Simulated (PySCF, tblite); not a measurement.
# C2H8BrNSi2: geometry, infrared bands and NMR shifts

What infrared bands and NMR shifts should C2H8BrNSi2 (`[SiH3]C/C=N/[SiH2]Br`) show?

Programs: tblite 0.8.0 and PySCF 2.14.0, with density-fitted response routines of our own. Each step states its level of theory. These are calculated values for one molecule in the gas phase, unless marked as measured. Atoms are numbered from 0 throughout.

### Step 1. The molecule as given

14 atoms, charge 0, multiplicity 1; geometry from: force field or distance geometry start.

Bonds of the start (Å): Si0–C1 1.84, C1–C2 1.52, C2–N3 1.29, N3–Si4 1.75, Si4–Br5 2.21, Si0–H6 1.49, Si0–H7 1.49, Si0–H8 1.49, C1–H9 1.10, C1–H10 1.09, C2–H11 1.11, Si4–H12 1.48, Si4–H13 1.47.

### Step 2. Geometry optimisation with GFN2-xTB

The job: settings as JSON, then the geometry in Å.

```
{"job": {"kind": "relax", "xc": "GFN2-xTB", "basis": "xTB"}, "charge": 0, "multiplicity": 1}
Si    -2.112300     1.184400     0.104100
C     -1.309700    -0.393000    -0.408700
C      0.122900    -0.527200     0.091700
N      1.082100    -0.546100    -0.770600
Si     2.688600    -0.698600    -0.102700
Br     3.210100     1.219100     0.853000
H     -3.539100     1.200800    -0.338200
H     -1.426700     2.372100    -0.471000
H     -2.093100     1.303600     1.587100
H     -1.865200    -1.246400     0.019900
H     -1.323700    -0.498900    -1.491400
H      0.247600    -0.592700     1.188900
H      3.635900    -1.004500    -1.191900
H      2.682000    -1.773200     0.907600
```

Command:

```console
$ OMP_NUM_THREADS=1 python probes_run.py task.json out
```

One launch serves the whole session: the jobs run in the order shown.

The log of the run:

```text
step      E/eV     max force
  0    -513.32011    2.409
  1    -513.49434    1.396
  2    -513.53099    0.749
  3    -513.54612    0.332
  4    -513.55770    0.362
  5    -513.56786    0.416
  6    -513.58061    0.382
  7    -513.59134    0.323
  8    -513.60109    0.266
  9    -513.60856    0.251
 10    -513.61449    0.255
 11    -513.62081    0.238
 12    -513.62919    0.315
 13    -513.63840    0.338
 14    -513.64584    0.228
 15    -513.65046    0.203
 16    -513.65413    0.162
 17    -513.65803    0.209
 18    -513.66183    0.230
 19    -513.66530    0.153
 20    -513.66891    0.177
 21    -513.67359    0.230
 22    -513.67960    0.283
 23    -513.68620    0.297
 24    -513.69139    0.194
 25    -513.69404    0.097
 26    -513.69553    0.104
 27    -513.69717    0.144
 28    -513.69897    0.138
 29    -513.70078    0.123
 30    -513.70237    0.109
 31    -513.70371    0.104
 32    -513.70487    0.111
 33    -513.70602    0.085
 34    -513.70727    0.090
 35    -513.70874    0.105
 36    -513.71047    0.132
 37    -513.71238    0.109
 38    -513.71410    0.096
 39    -513.71557    0.091
 40    -513.71688    0.090
 41    -513.71827    0.097
 42    -513.71969    0.088
 43    -513.72114    0.109
 44    -513.72255    0.092
 45    -513.72413    0.102
 46    -513.72564    0.090
 47    -513.72705    0.097
 48    -513.72804    0.107
 49    -513.72923    0.109
 50    -513.73072    0.108
 51    -513.73214    0.096
 52    -513.73327    0.096
 53    -513.73431    0.090
 54    -513.73581    0.104
 55    -513.73796    0.149
 56    -513.74010    0.118
 57    -513.74143    0.114
 58    -513.74234    0.133
 59    -513.74331    0.081
 60    -513.74537    0.075
 61    -513.74683    0.065
 62    -513.74798    0.074
 63    -513.74862    0.074
 64    -513.74938    0.072
 65    -513.75063    0.098
 66    -513.75223    0.116
 67    -513.75398    0.175
 68    -513.75577    0.208
 69    -513.75765    0.188
 70    -513.75918    0.133
 71    -513.75993    0.078
 72    -513.76018    0.035
 73    -513.76032    0.041
 74    -513.76055    0.038
 75    -513.76083    0.050
 76    -513.76110    0.061
 77    -513.76130    0.047
 78    -513.76149    0.039
 79    -513.76176    0.036
 80    -513.76221    0.049
 81    -513.76268    0.045
 82    -513.76303    0.034
 83    -513.76325    0.033
 84    -513.76343    0.034
 85    -513.76365    0.034
 86    -513.76394    0.034
 87    -513.76425    0.041
 88    -513.76457    0.042
 89    -513.76483    0.034
 90    -513.76496    0.021
 91    -513.76501    0.020
 92    -513.76507    0.021
 93    -513.76514    0.026
 94    -513.76526    0.035
 95    -513.76538    0.028
 96    -513.76544    0.015
 97    -513.76546    0.013
 98    -513.76549    0.014
 99    -513.76553    0.020
100    -513.76558    0.022
101    -513.76564    0.014
102    -513.76567    0.012
103    -513.76569    0.012
104    -513.76572    0.018
105    -513.76578    0.030
106    -513.76591    0.045
107    -513.76613    0.056
108    -513.76639    0.051
109    -513.76658    0.033
110    -513.76668    0.028
111    -513.76679    0.025
112    -513.76697    0.037
113    -513.76734    0.057
114    -513.76790    0.062
115    -513.76838    0.040
116    -513.76861    0.023
117    -513.76864    0.022
118    -513.76870    0.011
119    -513.76871    0.008
```

Relaxation path: (not every step is listed)

```
step  energy from step 0 (eV)  largest force (eV/Å)
   0                   0.0000                2.4093
   1                  -0.1742                1.3961
   2                  -0.2109                0.7487
   3                  -0.2260                0.3320
   4                  -0.2376                0.3620
   5                  -0.2477                0.4164
   6                  -0.2605                0.3817
   7                  -0.2712                0.3232
   8                  -0.2810                0.2659
  18                  -0.3417                0.2296
  28                  -0.3789                0.1383
  38                  -0.3940                0.0962
  48                  -0.4079                0.1072
  58                  -0.4222                0.1328
  68                  -0.4357                0.2078
  78                  -0.4414                0.0386
  88                  -0.4445                0.0420
  98                  -0.4454                0.0141
 108                  -0.4463                0.0511
 114                  -0.4478                0.0621
 115                  -0.4483                0.0396
 116                  -0.4485                0.0229
 117                  -0.4485                0.0218
 118                  -0.4486                0.0110
 119                  -0.4486                0.0077
```

Close pairs (by a distance rule), those that changed most:

| bond | before (Å) | after (Å) | change (Å) |
| --- | --- | --- | --- |
| Si0–C1 | 1.843 | 1.931 | +0.088 |
| C1–C2 | 1.523 | 1.463 | -0.061 |
| N3–Si4 | 1.746 | 1.697 | -0.050 |
| C2–N3 | 1.290 | 1.258 | -0.032 |
| Si0–H6 | 1.494 | 1.463 | -0.030 |
| Si0–H7 | 1.487 | 1.457 | -0.030 |
| Si4–H12 | 1.476 | 1.451 | -0.025 |
| Si0–H8 | 1.488 | 1.465 | -0.023 |

The next job starts from the end point, and lists it.

### Step 3. Vibrational analysis with GFN2-xTB

The job: settings as JSON, then the geometry in Å.

```
{"job": {"kind": "ir", "xc": "GFN2-xTB", "basis": "xTB"}, "charge": 0, "multiplicity": 1}
Si    -1.942386     1.229435     0.214945
C     -1.379557    -0.471861    -0.503896
C     -0.099732    -0.824928     0.109570
N      0.999337    -0.510702    -0.416041
Si     2.642679    -0.590316    -0.000802
Br     3.226147     1.554893     0.044172
H     -3.222181     1.528347    -0.428765
H     -0.921601     2.226052    -0.082584
H     -2.126715     1.070162     1.659555
H     -2.139674    -1.219194    -0.285845
H     -1.267100    -0.360488    -1.580697
H     -0.162873    -1.334240     1.081806
H      3.325854    -1.193062    -1.130134
H      3.067123    -1.104569     1.296549
```

The log of the run:

```text
mode    cm-1     km/mol
  1      26.9      3.41
  2      54.9      1.82
  3      92.5      2.43
  4     112.8      0.85
  5     159.5      7.30
  6     223.3     21.90
  7     260.1      0.82
  8     400.2      8.22
  9     433.9      9.24
 10     512.4     20.35
 11     519.4    155.94
 12     549.7     13.58
 13     595.2     12.13
 14     672.5     60.69
 15     730.3    315.35
 16     752.4     97.41
 17     767.7    149.88
 18     780.0    324.30
 19     782.2    610.24
 20     793.8    111.73
 21     869.3     61.92
 22     906.2     93.36
 23    1097.3     20.45
 24    1141.6    205.46
 25    1160.6     19.77
 26    1359.8     25.58
 27    1444.4      4.14
 28    1736.1    604.30
 29    2263.6    216.86
 30    2275.5    303.66
 31    2287.1    320.96
 32    2333.2    236.38
 33    2367.8    221.76
 34    2815.1    100.32
 35    3002.0     23.72
 36    3011.7     24.40
```

Which atoms move in the most intense modes:

| cm⁻¹ | km/mol | atoms |
| --- | --- | --- |
| 730 | 315.4 | H13 45 %, H12 38 % |
| 780 | 324.3 | H8 28 %, H6 15 %, H13 14 % |
| 782 | 610.2 | H13 26 %, H8 21 %, H12 21 %, H6 19 % |
| 1736 | 604.3 | C2 50 %, N3 47 % |
| 2276 | 303.7 | H6 97 % |
| 2287 | 321.0 | H13 94 % |
| 2333 | 236.4 | H7 96 % |
| 2368 | 221.8 | H12 95 % |

### Step 4. Nuclear shieldings: PBE0/pcSseg-1

Same as in step 3 but for these lines:

```diff
@@ -1,2 +1,2 @@
-{"job": {"kind": "ir", "xc": "GFN2-xTB", "basis": "xTB"}, "charge": 0, "multiplicity": 1}
+{"job": {"kind": "nmr", "xc": "PBE0", "basis": "pcSseg-1"}, "charge": 0, "multiplicity": 1}
 Si    -1.942386     1.229435     0.214945
```

With the program's defaults for keys left out, this is: GIAO PBE0/pcSseg-1 NMR shielding, non-relativistic, gas phase.

The log of the run:

```text
coarse grid: 55416 points
cycle   1  E = -3287.8748772870  dE = -7.217e-01  |g| = 8.126e-01  |ddm| = 3.457e+00
cycle   2  E = -3287.8002395069  dE =  7.464e-02  |g| = 8.125e-01  |ddm| = 1.235e+00
cycle   3  E = -3287.9105974947  dE = -1.104e-01  |g| = 3.483e-01  |ddm| = 1.051e+00
cycle   4  E = -3287.9352785101  dE = -2.468e-02  |g| = 6.550e-02  |ddm| = 2.895e-01
cycle   5  E = -3287.9362019689  dE = -9.235e-04  |g| = 2.082e-02  |ddm| = 7.275e-02
cycle   6  E = -3287.9363071928  dE = -1.052e-04  |g| = 3.067e-03  |ddm| = 1.941e-02
cycle   7  E = -3287.9363088501  dE = -1.657e-06  |g| = 1.111e-03  |ddm| = 3.765e-03
final grid: 113312 points
cycle   8  E = -3287.9363017951  dE =  1.322e-07  |g| = 1.374e-03  |ddm| = 2.944e-03
cycle   9  E = -3287.9363013922  dE =  4.029e-07  |g| = 1.884e-03  |ddm| = 3.385e-03
cycle  10  E = -3287.9363022702  dE = -8.780e-07  |g| = 3.215e-04  |ddm| = 2.067e-03
cycle  11  E = -3287.9363022923  dE = -2.211e-08  |g| = 2.790e-05  |ddm| = 2.349e-04
cycle  12  E = -3287.9363022925  dE = -1.987e-10  |g| = 4.660e-06  |ddm| = 3.192e-05
converged SCF energy = -3287.9363022925

GIAO shielding tensors (ppm)
atom      isotropic    diamagn.    paramagn.     s11        s22        s33       span
  0 Si     421.209     879.357    -458.148    382.528    428.343    452.757     70.229
  1 C      154.721     254.609     -99.888    129.124    145.034    190.005     60.881
  2 C        5.094     255.189    -250.095    -86.813    -24.701    126.797    213.609
  3 N      -96.661     329.595    -426.256   -405.573   -122.236    237.826    643.399
  4 Si     376.723     879.148    -502.425    345.907    371.557    412.703     66.796
  5 Br    2648.067    3126.341    -478.274   2312.229   2758.381   2873.593    561.364
  6 H       27.638      28.190      -0.553     24.615     25.078     33.220      8.605
  7 H       27.748      29.211      -1.463     23.636     27.282     32.326      8.690
  8 H       27.696      29.006      -1.310     24.935     25.776     32.378      7.443
  9 H       29.471      30.357      -0.886     26.657     27.536     34.219      7.561
 10 H       29.223      31.202      -1.978     26.126     27.679     33.865      7.739
 11 H       22.830      32.024      -9.194     20.298     23.683     24.508      4.210
 12 H       25.899      27.937      -2.039     22.249     23.621     31.826      9.578
 13 H       25.788      28.059      -2.271     21.526     23.989     31.848     10.322
```

It took 50 s on 1 thread of Arm Neoverse N1, shared host; peak memory 0.86 GiB.

The references, computed at this level on geometries of the same kind, shield at (ppm): ¹H TMS 31.72, ¹³C TMS 186.9, ²⁹Si TMS 349.2, ¹⁵N NH3 267.7, ⁷⁹Br HBr 2622. Their shielding less the atom's gives the shift. The references are single molecules in the gas phase, so shifts against H2O, NH3, PH3, H3PO4 or CFCl3 are not on the usual liquid scales and can be off by tens of ppm. Atoms listed in one row are averaged.

```
     atoms                            environment  σ (ppm)  δ (ppm)  δ scaled to CDCl3
        C2                             C=N carbon      5.1    181.8              175.6
        C1                   sp3 CH2 bonded to Si    154.7     32.2               29.5
       H11               hydrogen on a C=N carbon    22.83     8.89               8.48
  H12, H13  hydrogen on a silicon bonded to Br, N    25.84     5.87                  –
H6, H7, H8      hydrogen on a silicon bonded to C    27.69     4.02                  –
   H9, H10    hydrogen on an sp3 CH2 bonded to Si    29.35     2.37               2.34
       Si4           silicon bonded to Br, N, 2 H    376.7    -27.6                  –
       Si0               silicon bonded to C, 3 H    421.2    -72.1                  –
        N3                         imine nitrogen    -96.7    364.4                  –
       Br5                   bromine bonded to Si     2648      -26                  –
```

The scaled column applies a straight-line fit of computed shieldings to shifts measured in CDCl3, with any fitted terms for Cl, Br or S neighbours (root-mean-square error 0.16 ppm for H, 1.9 ppm for C).

The run also stored atomic charges by several schemes (e):

```csv
atoms,Mulliken,IAO,Hirshfeld,ESP fit
Si0,0.50,0.62,0.34,0.44
C1,-0.47,-0.55,-0.15,-0.66
C2,0.07,0.10,0.08,0.50
N3,-0.53,-0.58,-0.25,-0.52
Si4,0.80,0.86,0.35,0.31
Br5,-0.39,-0.28,-0.14,-0.19
```

Mayer bond orders: Si0–C1 0.85, C1–C2 1.04, C2–N3 1.83, N3–Si4 1.05, Si4–Br5 0.91.

### Step 5. Outcome

| quantity | value |
| --- | --- |
| strongest single infrared mode (GFN2-xTB) | 782 cm⁻¹, 610 km/mol |
| zero-point energy (GFN2-xTB) | 56.2 kcal/mol |
| ¹³C shifts against TMS (PBE0/pcSseg-1) | 181.8, 32.2 ppm |
| ¹H shifts against TMS (PBE0/pcSseg-1, means over atoms taken as alike) | 8.89, 5.87, 4.02, 2.37 ppm |
| ²⁹Si shifts against TMS (PBE0/pcSseg-1) | -27.6, -72.1 ppm |
| ¹⁵N shifts against NH3 (PBE0/pcSseg-1) | 364.4 ppm |
| ⁷⁹Br shifts against HBr (PBE0/pcSseg-1) | -26 ppm |

In words: Relaxing lowered the energy by 0.449 eV in 119 steps; the close pair that moved most is Si0–C1, from 1.843 to 1.931 Å. No mode is imaginary among the 36: a minimum at this level. GFN2-xTB is a fitted tight-binding method: band positions and strengths are rough. Its intensities can rank the bands wrongly. At PBE0/pcSseg-1: The largest span, 643 ppm, is at N3, where the paramagnetic term is -426 ppm. Spin-orbit coupling is left out, which matters for shieldings and couplings at and beside the heavy atoms.
